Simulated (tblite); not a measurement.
**GFN2-xTB run of Si2NH6Br (SMILES N[SiH]([SiH3])Br)**

Wanted: the polarisability of Si2NH6Br. 

The calculation is run with tblite 0.8.0.

15 further runs of the same task are left out: 15 set aside as unsound or not needed.

### Step 1. The structure to begin with

Si2NH6Br: 10 atoms, total charge 0, spin state singlet. As SMILES, `N[SiH]([SiH3])Br`. The shape is that of a PBE0-D4/def2-TZVP optimisation. This is one conformer, not always the lowest.

Bond lengths: N1–Si2 1.707 Å, Si2–Si3 2.335 Å, Si2–Br4 2.256 Å, N1–H5 1.008 Å, N1–H6 1.008 Å, Si2–H7 1.482 Å, Si3–H8 1.485 Å, Si3–H9 1.488 Å, Si3–H10 1.488 Å. Some angles: N1–Si2–Si3 110.0°, N1–Si2–Br4 114.6°, Si3–Si2–Br4 105.4°, N1–Si2–H7 107.3°, Si3–Si2–H7 114.9°, Br4–Si2–H7 104.8°, Si2–N1–H5 120.2°, Si2–N1–H6 119.9°, Si2–Si3–H8 109.8°, Si2–Si3–H9 108.5°.

### Step 2. The polarisability at GFN2-xTB

geom.xyz reads:

```xyz
10
start geometry
N     -0.486400     1.721600     0.104000
Si    -0.488500     0.105600     0.652600
Si     1.071100    -1.148300    -0.550800
Br    -2.453900    -0.971700     0.391600
H     -0.524100     1.921200    -0.883100
H     -0.965500     2.433100     0.634000
H     -0.265800     0.138100     2.117500
H      0.972400    -2.578700    -0.163700
H      0.770200    -1.010900    -2.002000
H      2.453600    -0.660900    -0.297000
```

script.py reads:

```python
"""GFN2-xTB finite-field polarizability"""
import json
import numpy as np
from tblite.interface import Calculator
from tblite.library import ffi
from tblite.interface import symbols_to_numbers

symbols = list(map(str, np.loadtxt("geom.xyz", skiprows=2, usecols=0, dtype=str, ndmin=1)))
numbers = np.array(symbols_to_numbers(symbols))
positions = np.loadtxt("geom.xyz", skiprows=2, usecols=(1, 2, 3), ndmin=2) / 0.5291772

def dipole(field):
    calculator = Calculator("GFN2-xTB", numbers, positions, charge=0, uhf=0)
    calculator.set("verbosity", 0)
    calculator.set("accuracy", 0.01)
    calculator.add("electric-field", ffi.new("double[3]", list(field)))
    return calculator.singlepoint()

F = 0.001  # field step, atomic units
sp = dipole([0.0, 0.0, 0.0])
alpha = np.array([(dipole(F * v).get('dipole') - dipole(-F * v).get('dipole')) / (2 * F) for v in np.eye(3)])
print(f"E = {sp.get('energy'):.8f} Eh")
print("polarizability tensor (bohr^3)")
for row in alpha:
    print("".join(f"{v:12.4f}" for v in row))
w = np.linalg.eigvalsh((alpha + alpha.T) / 2)
print("principal values", np.round(w, 3), " isotropic %.3f" % w.mean())
out = {k: np.asarray(sp.get(k)).tolist() for k in ("energy", "gradient", "charges", "dipole", "orbital-energies", "orbital-occupations")}
out.update(symbols=symbols, positions=(positions * 0.529177210903).tolist(), alpha=alpha.tolist())
json.dump(out, open("results.json", "w"))
```

On the command line:

```console
python script.py
```

The log of the run:

```text
E = -13.57418473 Eh
polarizability tensor (bohr^3)
    159.4335     15.9183     -3.1238
     15.9189    113.3848      4.3863
     -3.1237      4.3863    100.9871
principal values [ 98.345 111.016 164.445]  isotropic 124.602
```

Wall time 0.45 s (1 thread of Intel Xeon at 2.50GHz (Skylake/Cascade Lake), shared host).

### Step 3. Results

Level: GFN2-xTB.

| quantity | value |
| --- | --- |
| total energy | -13.57418 Eh |
| dipole moment | 5.20 D |
| HOMO energy | -10.28 eV |
| LUMO energy | -5.87 eV |
| HOMO–LUMO gap | 4.41 eV |
| largest force on an atom | 1.054 eV/Å |
| mean static polarisability | 124.6 bohr³ |

In words: Mulliken charges run from -0.41 on N1 to +0.45 on Si2. The largest force is 1.05 eV/Å: the shape isn't a stationary point for this species at this level.
